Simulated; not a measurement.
# Ti4Pd: a trial structure relaxed

Where does this trial cell of Ti4Pd go when cell and atoms are let free?

Computed with an electronic-structure code (DFT PBE, scalar-relativistic, plane waves, PAW, unless a step's input says otherwise).

## 1. Starting point

Symmetry: Pm-3m, No. 221, cubic system. The conventional cell has a = 4.064 Å, b = 4.064 Å, c = 4.064 Å, α = 90.00°, β = 90.00°, γ = 90.00°. Ti (site symmetry m-3m) is surrounded by 6 Ti at 2.03 Å. Around Ti (site symmetry 4/mmm) lie 2 Ti at 2.03 Å. Pd (site symmetry m-3m) is surrounded by 12 Ti at 2.87 Å.

As a file:

```cif
data_structure
_symmetry_space_group_name_H-M 'Pm-3m'
_symmetry_Int_Tables_number 221
_cell_length_a 4.0641
_cell_length_b 4.0641
_cell_length_c 4.0641
_cell_angle_alpha 90.000
_cell_angle_beta 90.000
_cell_angle_gamma 90.000
_cell_volume 67.13
loop_
_atom_site_label
_atom_site_type_symbol
_atom_site_symmetry_multiplicity
_atom_site_Wyckoff_symbol
_atom_site_fract_x
_atom_site_fract_y
_atom_site_fract_z
_atom_site_occupancy
Ti1 Ti 1 b 0.50000 0.50000 0.50000 1
Ti2 Ti 3 c 0.00000 0.50000 0.50000 1
Pd1 Pd 1 a 0.00000 0.00000 0.00000 1
```

A structure generator made this guess: species swapped into a database cell of Mn4N (Pm-3m, No. 221). The dimensions are guesses.

## 2. The guess as it stands, on a coarse mesh

The input, input.yaml:

```yaml
crystal:
  lattice:
    - [4.06413199, 0.0, 0.0]
    - [0.0, 4.06413199, 0.0]
    - [0.0, 0.0, 4.06413199]
  atoms:
    - { symbol: Ti, position: [0.5, 0.5, 0.5] }
    - { symbol: Ti, position: [0.0, 0.5, 0.5] }
    - { symbol: Ti, position: [0.5, 0.0, 0.5] }
    - { symbol: Ti, position: [0.5, 0.5, 0.0] }
    - { symbol: Pd, position: [0.0, 0.0, 0.0] }
basis:
  ecutwfc: 420
kpoints:
  mp_grid: { grid: [4, 4, 4] }
hamiltonian:
  xc: pbe
scf:
  occupations: { method: gaussian, width: 0.1 }
  lower_state_search: "off"
output:
  forces: true
  stress: true
  eigenvalues: true
```

The run is started by

```console
> dft run input.yaml --threads 1 --pin off --max-ram 2048MiB --backend cpu --events-out ev --progress --plain --runs-dir out
```

Log, shortened:

```text
Warning: RAYON_NUM_THREADS=1 ignored (pool sized by the plan → 1); use --threads N
[...]
Pseudopotentials: kind: paw
Pseudopotential: Ti, paw, valence charge 12, recommended cutoff 420 eV (normal), Ti.paw
Pseudopotential: Pd, paw, valence charge 18, recommended cutoff 420 eV (normal), Pd.paw
Functional definition: PBE
[...]
Crystal: 5 atoms, lattice volume = 67.128 Å³
Basis set: ecut = 420 eV, 1357 PW (Γ), exchange–correlation on 60×60×60 points (8 copies of the dense FFT grid, shifted against one another)
Bands: 40, of which v1, the nominal top of the filled ones, is band 33 counted from 1 (32 counted from 0)
Symmetry: 48 space group operations
Space group: Pm-3m (ITA 221), of the structure as read, at distance tolerance 4.1e-5 Å
k-points: 10 of 64
[...]
SCF iter   1: F=—  HF=-16964.687771 eV  |F-HF|=—  |Δ(HF+E_count)|=         —  Δρ=2.12e-2  dr2=2.22e-1  ethr=1.77e-3  ⟨swp⟩=4.1  Hψ=1331  notcnv=0
[...]
SCF iter   8: F=-16964.660159 eV  HF=-16964.660159 eV  |F-HF|=3.13e-9  |Δ(HF+E_count)|=   1.98e-8  Δρ=3.53e-6  dr2=6.98e-9  ethr=1.52e-10  ⟨swp⟩=6.9  Hψ=1413  notcnv=0
[...]
SCF converged after 8 iterations
Free energy (F): -16964.660159 eV
[...]
E sigma→0 (E₀):  -16964.641603 eV
Entropy (-TS):   -0.037112 eV (-7.422 meV/atom)
Fermi energy:    18.559128 eV
[...]
--- Forces (eV/Å), atoms counted from 1 ---
  atom   1  Ti     0.00000000    -0.00000000     0.00000000
  atom   2  Ti     0.00000000    -0.00000000    -0.00000000
  atom   3  Ti     0.00000000    -0.00000000    -0.00000000
  atom   4  Ti     0.00000000     0.00000000    -0.00000000
  atom   5  Pd    -0.00000000     0.00000000    -0.00000000
[...]
--- Stress (GPa, compression-positive) ---
       46.618686       0.000000       0.000000
       -0.000000      46.618686       0.000000
        0.000000      -0.000000      46.618686
  P = ⅓ Tr σ = 46.6187 GPa (466.187 kbar)
--- Band table (eV; the first three rows and the last of 10) ---
[...]
```

Wall time 0.97 s (1 thread of Intel Xeon 6975P-C (Granite Rapids), shared host); peak memory 0.4 GiB.

From the probe: pressure 46.6 GPa, largest force 0.00 eV/Å, gap on this mesh none (metal). A cheap, loose relaxation comes first.

## 3. A loose first relaxation

input.yaml: that of step 2 with these lines changed.

```diff
@@ -24 +24,6 @@
   eigenvalues: true
+relax:
+  adjacent_minimum: "off"
+  f_tol: 0.04
+  max_steps: 70
+  cell: { stress_tol: 0.4 }
```

The run is started by

```console
> dft run input.yaml --threads 1 --pin off --max-ram 2048MiB --backend cpu --events-out ev --progress --plain --runs-dir out
```

Log:

```text
Warning: RAYON_NUM_THREADS=1 ignored (pool sized by the plan → 1); use --threads N
Engine: dft, x86_64-unknown-linux-gnu
[... 4 set-up lines as earlier in the session ...]
  parameter kappa = 0.804
  parameter beta = 0.06672455060314922
  exchange = pbe_x(kappa = kappa, mu = beta*pi^2/3)
  correlation = pbe_c(beta = beta)
Crystal: 5 atoms, lattice volume = 67.128 Å³
Basis set: ecut = 420 eV, 1357 PW (Γ), exchange–correlation on 60×60×60 points (8 copies of the dense FFT grid, shifted against one another)
Bands: 40, of which v1, the nominal top of the filled ones, is band 33 counted from 1 (32 counted from 0)
[... 2 set-up lines as earlier in the session ...]
k-points: 10 of 64
Non-local potential: Ti, projectors of the file, l = 0: 3, l = 1: 2, l = 2: 3, l = 3: 1
Non-local potential: Pd, projectors of the file, l = 0: 2, l = 1: 2, l = 2: 2, l = 3: 1
PAW form: soft (Blöchl's): semilocal exchange-correlation on the pseudo side does not see the compensation charge
PAW one-centre angular grid: Ti, 590 points (default); XC on 64 Gauss nodes
PAW one-centre angular grid: Pd, 590 points (default); XC on 64 Gauss nodes
Initial density: superposition of atomic densities (neutral atoms: chi_scale 0, normalization atom), corrected by the library's trained network
Initial wavefunctions: pseudopotential atomic-orbital guess
Functional: x = pbe(κ = 0.804, μ = 0.2195149727645171), c = pbe(β = 0.06672455060314922)
SCF iter   1: F=—  HF=-16964.687771 eV  |F-HF|=—  |Δ(HF+E_count)|=         —  Δρ=2.12e-2  dr2=2.22e-1  ethr=1.77e-3  ⟨swp⟩=4.1  Hψ=1331  notcnv=0
preconditioner: auto → Kerker (q_TF=auto, 2.721 Å⁻¹)  [metal: Δε(μ)=0.077 eV  Ē_g=4.226 eV  σ=0.100 eV  W_gap=0.40  n_scr=26 (ndim 8)  ℏωp=23.1 eV  f_vac=0.000  D(μ)=6.57/eV (n_scr^D=80)]
SCF iter   2: F=—  HF=-16964.664271 eV  |F-HF|=—  |Δ(HF+E_count)|=   2.35e-2  Δρ=1.12e-2  dr2=5.10e-2  ethr=3.36e-4  ⟨swp⟩=1.4  Hψ=484  notcnv=0
SCF iter   3: F=—  HF=-16964.660032 eV  |F-HF|=—  |Δ(HF+E_count)|=   4.24e-3  Δρ=1.85e-3  dr2=1.53e-3  ethr=7.72e-5  ⟨swp⟩=2.0  Hψ=504  notcnv=0
SCF iter   4: F=—  HF=-16964.660054 eV  |F-HF|=—  |Δ(HF+E_count)|=   2.17e-5  Δρ=4.96e-4  dr2=1.43e-4  ethr=2.32e-6  ⟨swp⟩=2.0  Hψ=508  notcnv=0
SCF iter   5: F=—  HF=-16964.660027 eV  |F-HF|=—  |Δ(HF+E_count)|=   2.73e-5  Δρ=1.57e-4  dr2=2.44e-5  ethr=2.16e-7  ⟨swp⟩=2.1  Hψ=534  notcnv=0
SCF iter   6: F=—  HF=-16964.660159 eV  |F-HF|=—  |Δ(HF+E_count)|=   1.32e-4  Δρ=5.04e-5  dr2=2.84e-6  ethr=3.70e-8  ⟨swp⟩=2.1  Hψ=500  notcnv=0
SCF iter   7: F=—  HF=-16964.660159 eV  |F-HF|=—  |Δ(HF+E_count)|=   3.18e-7  Δρ=1.45e-5  dr2=1.37e-7  ethr=4.30e-9  ⟨swp⟩=2.0  Hψ=495  notcnv=0
SCF iter   8: F=-16964.660159 eV  HF=-16964.660159 eV  |F-HF|=3.13e-9  |Δ(HF+E_count)|=   1.98e-8  Δρ=3.53e-6  dr2=6.98e-9  ethr=1.52e-10  ⟨swp⟩=6.9  Hψ=1413  notcnv=0
SCF 1 converged in 8 iterations: F = -16964.660159 eV  dr2 = 6.98e-9
relax step   1: F+E_penalty+E_count = -16964.66015871 eV  Δ(F+E_penalty+E_count) = +0.000e0 eV  max|allowed force component| = 2.587e-29 eV/Å  Δτ_max = 0.0000 Å  P = +46.619 GPa  Ω = 67.128 Å³  (8 SCF iters, dr2 threshold 1.00e-7 eV, accepted)
Crystal: 5 atoms, lattice volume = 77.432 Å³
Basis set: ecut = 420 eV, 1503 PW (Γ), exchange–correlation on 60×60×60 points (8 copies of the dense FFT grid, shifted against one another)
Initial density: handed on by an earlier stage of this run
Initial wavefunctions: those handed on with the density
SCF iter   1: F=—  HF=-16968.234423 eV  |F-HF|=—  |Δ(HF+E_count)|=         —  Δρ=7.41e-2  dr2=1.06e1  ethr=3.10e-3  ⟨swp⟩=9.2  Hψ=1635  notcnv=0
preconditioner: auto → Kerker (q_TF=auto, 2.657 Å⁻¹)  [metal: Δε(μ)=0.062 eV  Ē_g=4.141 eV  σ=0.100 eV  W_gap=0.34  n_scr=26 (ndim 8)  ℏωp=21.5 eV  f_vac=0.000  D(μ)=13.10/eV (n_scr^D=250)]
SCF iter   2: F=—  HF=-16967.158204 eV  |F-HF|=—  |Δ(HF+E_count)|=    1.08e0  Δρ=3.18e-2  dr2=2.40e0  ethr=3.10e-3  ⟨swp⟩=2.1  Hψ=661  notcnv=0  defer=5
SCF iter   3: F=—  HF=-16966.805835 eV  |F-HF|=—  |Δ(HF+E_count)|=   3.52e-1  Δρ=8.22e-3  dr2=1.12e-1  ethr=3.10e-3  ⟨swp⟩=2.3  Hψ=585  notcnv=0  defer=8
SCF iter   4: F=—  HF=-16966.782621 eV  |F-HF|=—  |Δ(HF+E_count)|=   2.32e-2  Δρ=1.86e-3  dr2=3.69e-3  ethr=1.70e-4  ⟨swp⟩=2.0  Hψ=529  notcnv=0  defer=8
SCF iter   5: F=—  HF=-16966.782209 eV  |F-HF|=—  |Δ(HF+E_count)|=   4.12e-4  Δρ=5.92e-4  dr2=2.33e-4  ethr=5.58e-6  ⟨swp⟩=2.0  Hψ=495  notcnv=0  defer=8
SCF iter   6: F=—  HF=-16966.782214 eV  |F-HF|=—  |Δ(HF+E_count)|=   5.18e-6  Δρ=2.18e-4  dr2=3.89e-5  ethr=3.53e-7  ⟨swp⟩=2.7  Hψ=665  notcnv=0  defer=7
SCF iter   7: F=—  HF=-16966.782213 eV  |F-HF|=—  |Δ(HF+E_count)|=   4.00e-7  Δρ=7.99e-5  dr2=5.52e-6  ethr=5.89e-8  ⟨swp⟩=2.0  Hψ=532  notcnv=0  defer=7
SCF iter   8: F=-16966.782213 eV  HF=-16966.782213 eV  |F-HF|=8.83e-8  |Δ(HF+E_count)|=   1.09e-7  Δρ=1.61e-5  dr2=1.97e-7  ethr=7.58e-10  ⟨swp⟩=6.4  Hψ=1841  notcnv=0
SCF 2 converged in 8 iterations: F = -16966.782213 eV  dr2 = 1.97e-7
relax step   2: F+E_penalty+E_count = -16966.78221327 eV  Δ(F+E_penalty+E_count) = -2.122e0 eV  max|allowed force component| = 1.556e-29 eV/Å  Δτ_max = 0.0000 Å  P = +21.804 GPa  Ω = 77.432 Å³  energy of the carried Pulay correction = -6.693e-3 eV  (8 SCF iters, dr2 threshold 5.00e-7 eV, accepted)
Crystal: 5 atoms, lattice volume = 88.932 Å³
Basis set: ecut = 420 eV, 1743 PW (Γ), exchange–correlation on 60×60×60 points (8 copies of the dense FFT grid, shifted against one another)
SCF iter   1: F=—  HF=-16969.152799 eV  |F-HF|=—  |Δ(HF+E_count)|=         —  Δρ=7.08e-2  dr2=1.15e1  ethr=3.10e-3  ⟨swp⟩=8.2  Hψ=1578  notcnv=0
preconditioner: auto → Kerker (q_TF=auto, 2.596 Å⁻¹)  [metal: Δε(μ)=0.051 eV  Ē_g=3.610 eV  σ=0.100 eV  W_gap=0.28  n_scr=26 (ndim 8)  ℏωp=20.1 eV  f_vac=0.000  D(μ)=11.98/eV (n_scr^D=178)]
SCF iter   2: F=—  HF=-16968.050650 eV  |F-HF|=—  |Δ(HF+E_count)|=    1.10e0  Δρ=3.06e-2  dr2=2.70e0  ethr=3.10e-3  ⟨swp⟩=2.2  Hψ=662  notcnv=0  defer=4
SCF iter   3: F=—  HF=-16967.680488 eV  |F-HF|=—  |Δ(HF+E_count)|=   3.70e-1  Δρ=7.63e-3  dr2=1.43e-1  ethr=3.10e-3  ⟨swp⟩=2.1  Hψ=584  notcnv=0  defer=8
SCF iter   4: F=—  HF=-16967.652715 eV  |F-HF|=—  |Δ(HF+E_count)|=   2.78e-2  Δρ=1.88e-3  dr2=5.42e-3  ethr=2.17e-4  ⟨swp⟩=2.0  Hψ=531  notcnv=0  defer=9
SCF iter   5: F=—  HF=-16967.652162 eV  |F-HF|=—  |Δ(HF+E_count)|=   5.53e-4  Δρ=1.12e-3  dr2=1.57e-3  ethr=8.22e-6  ⟨swp⟩=2.0  Hψ=516  notcnv=0  defer=9
SCF iter   6: F=—  HF=-16967.651966 eV  |F-HF|=—  |Δ(HF+E_count)|=   1.95e-4  Δρ=3.02e-4  dr2=8.49e-5  ethr=2.38e-6  ⟨swp⟩=2.0  Hψ=498  notcnv=0  defer=9
SCF iter   7: F=—  HF=-16967.652308 eV  |F-HF|=—  |Δ(HF+E_count)|=   3.42e-4  Δρ=1.09e-4  dr2=1.26e-5  ethr=1.29e-7  ⟨swp⟩=2.0  Hψ=518  notcnv=0  defer=9
SCF iter   8: F=—  HF=-16967.652308 eV  |F-HF|=—  |Δ(HF+E_count)|=   8.90e-8  Δρ=2.75e-5  dr2=7.87e-7  ethr=1.91e-8  ⟨swp⟩=2.0  Hψ=506  notcnv=0  defer=9
SCF iter   9: F=-16967.652308 eV  HF=-16967.652308 eV  |F-HF|=5.43e-8  |Δ(HF+E_count)|=   1.70e-8  Δρ=8.66e-6  dr2=1.07e-7  ethr=7.58e-10  ⟨swp⟩=8.2  Hψ=1797  notcnv=0
SCF 3 converged in 9 iterations: F = -16967.652308 eV  dr2 = 1.07e-7
relax step   3: F+E_penalty+E_count = -16967.65230809 eV  Δ(F+E_penalty+E_count) = -8.701e-1 eV  max|allowed force component| = 1.232e-28 eV/Å  Δτ_max = 0.0000 Å  P = +3.817 GPa  Ω = 88.932 Å³  energy of the carried Pulay correction = -1.313e-2 eV  (9 SCF iters, dr2 threshold 5.00e-7 eV, accepted)
[... 12 lines left out ...]
relax step   4: F+E_penalty+E_count = -16967.68736034 eV  Δ(F+E_penalty+E_count) = -3.505e-2 eV  max|allowed force component| = 1.132e-29 eV/Å  Δτ_max = 0.0000 Å  P = +0.285 GPa  Ω = 91.823 Å³  energy of the carried Pulay correction = -1.460e-2 eV  (7 SCF iters, dr2 threshold 5.00e-7 eV, accepted)
[... 12 lines left out ...]
relax step   5: F+E_penalty+E_count = -16967.75624051 eV  Δ(F+E_penalty+E_count) = -6.888e-2 eV  max|allowed force component| = 8.263e-30 eV/Å  Δτ_max = 0.0000 Å  P = +1.907 GPa  Ω = 91.823 Å³  stress off target by 1.91e0 GPa  SCF on the basis re-selected at this cell (its energy is not comparable with the rows above)  (7 SCF iters)
[... 13 lines left out ...]
relax step   6: F+E_penalty+E_count = -16967.76754999 eV  Δ(F+E_penalty+E_count) = -1.131e-2 eV  max|allowed force component| = 1.683e-29 eV/Å  Δτ_max = 0.0000 Å  P = +0.425 GPa  Ω = 93.446 Å³  energy of the carried Pulay correction = -3.897e-4 eV  (7 SCF iters, dr2 threshold 5.00e-7 eV, accepted)
[... 10 lines left out ...]
relax step   7: F+E_penalty+E_count = -16967.76806734 eV  Δ(F+E_penalty+E_count) = -5.173e-4 eV  max|allowed force component| = 3.282e-29 eV/Å  Δτ_max = 0.0000 Å  P = +0.028 GPa  Ω = 93.905 Å³  energy of the carried Pulay correction = -5.163e-4 eV  (6 SCF iters, dr2 threshold 4.51e-7 eV, accepted)
iter 1 solved again at ethr=5.71e-8 eV; its pass at ethr=3.10e-3 eV (dr2=3.77e-5 eV) is discarded
SCF iter   1: F=—  HF=-16967.768457 eV  |F-HF|=—  |Δ(HF+E_count)|=         —  Δρ=1.98e-4  dr2=9.27e-7  ethr=5.71e-8  ⟨swp⟩=3.4  Hψ=2375  notcnv=0
preconditioner: auto → Kerker (q_TF=auto, 2.573 Å⁻¹)  [metal: Δε(μ)=0.066 eV  Ē_g=2.885 eV  σ=0.100 eV  W_gap=0.32  n_scr=26 (ndim 8)  ℏωp=19.5 eV  f_vac=0.000  D(μ)=8.24/eV (n_scr^D=92)]
SCF iter   2: F=—  HF=-16967.768425 eV  |F-HF|=—  |Δ(HF+E_count)|=   3.21e-5  Δρ=1.01e-4  dr2=2.63e-7  ethr=1.40e-9  ⟨swp⟩=2.0  Hψ=542  notcnv=0
SCF iter   3: F=—  HF=-16967.768463 eV  |F-HF|=—  |Δ(HF+E_count)|=   3.81e-5  Δρ=3.36e-6  dr2=9.39e-9  ethr=3.98e-10  ⟨swp⟩=1.0  Hψ=400  notcnv=0
iter 4 did not close the SCF: its close was put off for the readings that it lacked (scf_convergence_deferred on its scf_iter line)
SCF iter   4: F=-16967.768463 eV  HF=-16967.768463 eV  |F-HF|=3.49e-10  |Δ(HF+E_count)|=   1.26e-8  Δρ=1.41e-6  dr2=2.64e-9  ethr=1.42e-11  ⟨swp⟩=2.0  Hψ=505  notcnv=0
iter 5 did not close the SCF: its close was put off for the readings that it lacked (scf_convergence_deferred on its scf_iter line)
SCF iter   5: F=-16967.768463 eV  HF=-16967.768463 eV  |F-HF|=9.79e-10  |Δ(HF+E_count)|=   1.47e-9  Δρ=9.48e-7  dr2=1.20e-9  ethr=4.00e-12  ⟨swp⟩=2.0  Hψ=525  notcnv=0
SCF iter   6: F=-16967.768463 eV  HF=-16967.768463 eV  |F-HF|=3.27e-11  |Δ(HF+E_count)|=  1.24e-10  Δρ=2.84e-7  dr2=7.53e-11  ethr=1.82e-12  ⟨swp⟩=2.1  Hψ=1223  notcnv=0
SCF 8 converged in 6 iterations: F = -16967.768463 eV  dr2 = 7.53e-11
relax step   8: F+E_penalty+E_count = -16967.76846267 eV  Δ(F+E_penalty+E_count) = -3.953e-4 eV  max|allowed force component| = 4.191e-29 eV/Å  Δτ_max = 0.0000 Å  P = +0.010 GPa  Ω = 93.905 Å³  stress off target by 9.77e-3 GPa  SCF on the basis re-selected at this cell (its energy is not comparable with the rows above)  (6 SCF iters)
basis re-selected at this cell: Δ(F+E_penalty+E_count) = -3.953e-4 eV, ΔP = -0.018 GPa vs the last step (what re-selecting the basis moved, of the pressure what is left beyond the Pulay correction that the steps carried, after the strain that the cell walked since its last selection, with what the two solves' SCF thresholds leave and, on support functions, any second-order correction that the steps lacked; it is no measure of the basis error at this ecutwfc). This SCF's stress stands 9.77e-3 GPa from its target on what of the cell is left free (relax.cell.stress_tol is 4.00e-1 GPa) and its largest allowed force component is 4.19e-29 eV/Å (relax.f_tol is 4.00e-2 eV/Å): within both
SCF converged after 6 iterations
Free energy (F): -16967.768463 eV
Harris-Foulkes:  -16967.768463 eV  (|F-HF|=3.27e-11)
Internal energy: -16967.727247 eV  (E = F + TS)
E sigma→0 (E₀):  -16967.747855 eV
Entropy (-TS):   -0.041216 eV (-8.243 meV/atom)
Fermi energy:    12.498935 eV
--- Per-component energies (eV) ---
  E_band       = -930.427430
  E_kinetic    = 1614.483909
  E_local      = -6155.338554  (includes V_loc(G=0)·N_el)
  E_nonlocal   = 259.933207
  E_hartree    = 2537.199804
  E_xc         = -557.828067
  E_vxc        = -698.441395  (∫ρ·V_xc dr)
  E_paw        = -7948.149184  (= ΣΔE_a)
  E_vpaw       = -1025.464977  (= ΣTr[D̂ρ^β])
  E_aug_tail   = 0.000673  (compensation charges beyond the density's cutoff)
  E_ewald      = -6718.029035
  E_smearing   = -0.041216  (= −TS)
  E_closure    = 0.000000  (closes the sum)
  Σ components = -16967.768463   (vs F -16967.768463, Δ=0.00e0)
--- Forces (eV/Å), atoms counted from 1 ---
  atom   1  Ti     0.00000000    -0.00000000    -0.00000000
  atom   2  Ti     0.00000000    -0.00000000    -0.00000000
  atom   3  Ti    -0.00000000    -0.00000000    -0.00000000
  atom   4  Ti    -0.00000000    -0.00000000     0.00000000
  atom   5  Pd    -0.00000000     0.00000000     0.00000000
  max |Σ_I F_I| component: 6.15e-29 eV/Å
--- Stress (GPa, compression-positive) ---
        0.009767      -0.000000      -0.000000
       -0.000000       0.009767      -0.000000
        0.000000      -0.000000       0.009767
  P = ⅓ Tr σ = 0.0098 GPa (0.098 kbar)
--- Band table (eV; the first three rows and the last of 10) ---
  k-point 0: bands = ["-71.5570", "-44.5154", "-44.3767", "-44.3767", "-42.4855", "-37.2634", "-37.2634", "-37.2634", "-21.3527", "-21.3527", "-21.3527", "-20.7387", "-20.7387", "-20.7387", "-20.7089", "-20.7089", "-20.7089", "-18.2898", "-18.2898", "-18.2898", "6.9719", "9.3961", "9.3961", "9.3961", "9.5024", "9.5024", "10.7915", "10.7915", "10.7915", "10.9842", "10.9842", "11.2472", "12.9356", "12.9356", "14.1897", "14.1897", "14.1897", "14.2324", "14.2324", "14.2324"]
  k-point 1: bands = ["-71.5570", "-44.4952", "-44.3831", "-44.3767", "-42.5064", "-37.2634", "-37.2634", "-37.2634", "-21.3373", "-21.3373", "-21.0813", "-20.7443", "-20.7443", "-20.7398", "-20.7177", "-20.7177", "-20.6959", "-18.6377", "-18.2942", "-18.2942", "7.4949", "9.5865", "9.6000", "9.6639", "9.6745", "9.6745", "10.5772", "10.8020", "10.8020", "10.9538", "11.0124", "11.8449", "12.2218", "13.0627", "13.1761", "13.1761", "13.5786", "14.1644", "14.1869", "14.1869"]
  k-point 2: bands = ["-71.5570", "-44.4713", "-44.3929", "-44.3766", "-42.5276", "-37.2635", "-37.2633", "-37.2633", "-21.3212", "-21.3212", "-20.8080", "-20.7541", "-20.7541", "-20.7409", "-20.7231", "-20.7231", "-20.5692", "-19.1003", "-18.2985", "-18.2985", "8.7025", "8.9358", "9.8372", "10.0396", "10.0982", "10.1237", "10.1237", "10.6198", "10.6198", "10.6713", "11.0420", "11.5989", "12.7297", "12.9780", "12.9780", "13.3663", "13.5747", "13.5747", "13.8638", "14.0623"]
  k-point 9: bands = ["-71.5570", "-44.3927", "-44.3927", "-44.3927", "-42.6184", "-37.2636", "-37.2636", "-37.2636", "-20.8311", "-20.8311", "-20.8311", "-20.6800", "-20.6800", "-20.6800", "-20.6399", "-20.5330", "-20.5330", "-19.1489", "-19.1489", "-19.1489", "9.4143", "9.4143", "9.4143", "10.1329", "10.4671", "10.4671", "11.5604", "11.5604", "11.5604", "11.9927", "11.9927", "11.9927", "12.9173", "12.9173", "12.9173", "13.5764", "14.2054", "14.2054", "14.2054", "14.4198"]
--- Relaxed structure (6 steps of the walk, 6 accepted, 2 SCFs on fresh bases) ---
  F+E_penalty+E_count = -16967.76846267 eV   max|allowed force component| = 4.191e-29 eV/Å   (the final SCF, on the basis selected at the relaxed cell)
  cell:  # Å, volume = 93.9045 Å³
    - [4.545295637312716, 3.241982073051847e-33, -1.8135840309646473e-33]
    - [4.5259353693100036e-33, 4.545295637312715, 2.5679065925163143e-34]
    - [-2.198770019842094e-33, 2.5679065925163143e-34, 4.545295637312715]
  atoms:
    - { symbol: Ti, position: [0.5, 0.49999999999999994, 0.49999999999999994] }
    - { symbol: Ti, position: [5.627380740811314e-36, 0.49999999999999994, 0.49999999999999994] }
    - { symbol: Ti, position: [0.5, -6.540596036438367e-37, 0.49999999999999994] }
    - { symbol: Ti, position: [0.5, 0.49999999999999994, 2.4681494475909675e-37] }
    - { symbol: Pd, position: [-8.317663638538156e-36, 4.158831819620878e-36, -4.936298895748518e-37] }
```

Run time: 10 s. Hardware: 1 thread of Intel Xeon 6975P-C (Granite Rapids), shared host; peak memory 0.44 GiB.

The steps of the relaxation:

```csv
step,energy from step 1 (eV/cell),largest force component (eV/Å),pressure (GPa),volume (Å³)
1,0.0000,0.0000,46.62,67.13
2,-2.1221,0.0000,21.80,77.43
3,-2.9921,0.0000,3.82,88.93
4,-3.0272,0.0000,0.28,91.82
5,-3.0961,0.0000,1.91,91.82
6,-3.1074,0.0000,0.42,93.45
7,-3.1079,0.0000,0.03,93.90
8,-3.1083,0.0000,0.01,93.90
```

Step 1 is the start. Steps 5, 8 each repeat the geometry before them on a plane-wave basis chosen anew, so the energy can jump there without any move.

|  | before | after | change |
| --- | --- | --- | --- |
| a (Å) | 4.064 | 4.545 | +11.8 % |
| b (Å) | 4.064 | 4.545 | +11.8 % |
| c (Å) | 4.064 | 4.545 | +11.8 % |
| volume (Å³/atom) | 13.43 | 18.78 | +39.9 % |
| shortest distance (Å) | 2.032 | 2.273 | +11.8 % |
| space group (0.01 Å) | Pm-3m | Pm-3m | same |

Forces and stress were held to the start's 48 operations: a distortion of lower symmetry was not tested.

(Continued in part 2 of 2.)
